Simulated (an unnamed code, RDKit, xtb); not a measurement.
**C5H8FN: ranking a sample of isomers**

Which of a sample of isomers of C5H8FN is the most stable in the gas at 298.15 K, and what are its properties? The sample is small against all isomers, and the most stable one of this formula need not be in it.

Plan: many cheap relaxations first (GFN2-xTB), then density-functional screening, relaxation at B3LYP/def2-SVP, vibrations (at GFN2-xTB) and a final energy. The numbers are computed, not measured.

### Step 1. Candidates

Isomers were taken from a list of plausible structures; this is a sample, not all of them. That gives 14 candidates.

```
label                     SMILES     spin
 c167             C/N=C(C)/C=C\F  singlet
 c171          CN(C)C1=C[C@@H]1F  singlet
 c199       N=C[C@@H]1CC[C@@H]1F  singlet
 c306                   NCC#CCCF  singlet
 c333      C[C@@H](N)[C@H]1C=C1F  singlet
 c395      N[C@@H]1C=C[C@H](F)C1  singlet
 c456          C=CC(=N)[C@H](C)F  singlet
 c464            F[C@@H]1C=CCNC1  singlet
 c470                N=CC/C=C\CF  singlet
 c509            CNCC1=C[C@@H]1F  singlet
 c545                C=NCC/C=C\F  singlet
 c593            F[C@@H]1CCC=NC1  singlet
 c611  N[C@@H]1C[C@@]12C[C@@H]2F  singlet
 c745        C=NC[C@@H]1C[C@H]1F  singlet
```

Candidates are built by distance geometry, with a force field where one applies, in up to four conformers (letters a to d).

Q: Predict the outcome of this search (final energies at CCSD(T)/def2-SVP + MP2/def2-TZVPP - MP2/def2-SVP).

| quantity | value |
| --- | --- |
| lowest structure found | F[C@@H]1CCC=NC1, singlet |
| next finalist | N[C@@H]1C=C[C@H](F)C1, singlet, 3.5 kcal/mol higher in G |
| share at equilibrium, among the finalists | 99.7 % |

The search ends on `F[C@@H]1CCC=NC1`. Among the finalists first place is clear (3.5 kcal/mol); structures outside the list aren't covered. GFN2-xTB, HF/STO-3G, r2SCAN-D4/def2-SVP, B3LYP/def2-SVP, HF/def2-SVP and MP2/def2-SVP already put its bonding pattern lowest among the structures in one piece. One minimum inside the window was never screened. Lowest found is not proven lowest: the search is finite, and each finalist counts with one conformer. Only 14 drawn patterns were tried, so whole families of isomers are missing, and the result ranks this sample alone.

One program was a development build of the unnamed code.
